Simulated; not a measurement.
Run this with the Python package of the program (0.2.0) and show what comes out.

`run_bde.py`:
```python
# -*- coding: utf-8 -*-
"""X-H bond energies of C3H7BSi without relaxation."""

import dft as az

BASIS_SET = "def2-SVP"
FUNCTIONAL = "r2scan"


def single_point(molecule, charge=0, unpaired=0):
    calc = molecule.calculation().basis(gaussian=BASIS_SET).functional(FUNCTIONAL)
    if charge:
        calc = calc.charge(charge)
    if unpaired:
        calc = calc.spin("collinear", total=unpaired)
    report = calc.run().report
    if report["published_state_doubts"]:
        print("  doubts:", report["published_state_doubts"])
    return report["free_energy_ev"]

def without(molecule, index):
    rest = az.Crystal.molecule()
    for i, site in enumerate(molecule.cartesian_sites):
        if i != index:
            rest = rest.atom(site.symbol, site.position_ang)
    return rest


def main():
    mol = (
        az.Crystal.molecule()
        .atom("B", (-0.3221, 1.24, 1.8049))
        .atom("Si", (-1.0884, 0.4531, 0.1907))
        .atom("C", (-0.1457, 0.5894, -1.2469))
        .atom("C", (0.3813, -0.6729, -0.5868))
        .atom("C", (1.0662, -1.7821, -0.5679))
        .atom("H", (-1.003, 2.1163, 2.3658))
        .atom("H", (0.6951, 0.9308, 2.2315))
        .atom("H", (-2.2957, -0.3014, 0.2004))
        .atom("H", (-0.6463, 0.4367, -2.1467))
        .atom("H", (0.6805, 1.3663, -1.1764))
        .atom("H", (1.776, -1.9579, -1.3171))
        .atom("H", (0.9791, -2.4736, 0.2824))
    )

    whole = single_point(mol, 0)
    hydrogen = single_point(az.Crystal.molecule().atom("H", (0, 0, 0)), 0, 1)
    print(f"E(molecule) = {whole:.5f} eV, E(H) = {hydrogen:.5f} eV")
    for index in [6, 7, 9]:
        radical = single_point(without(mol, index), 0, 1)
        print(f"H{index}: homolysis {96.485332 * (radical + hydrogen - whole):.1f} kJ/mol")


if __name__ == "__main__":
    main()
```

```console
$ python run_bde.py
E(molecule) = -11765.88768 eV, E(H) = -13.58417 eV
H6: homolysis 419.5 kJ/mol
H7: homolysis 352.0 kJ/mol
H9: homolysis 390.7 kJ/mol
```

Caveats:
- Total energies depend on the basis set; only differences at equal settings carry meaning.
- The geometry is a force-field or estimated start, not a minimum of this method, and the basis set is short of its limit. All parts are taken at fixed geometry, without zero-point energy.
- Hardware and time: 54 s on 1 thread of Arm Neoverse V1 (shared host), peak memory 0.34 GiB.
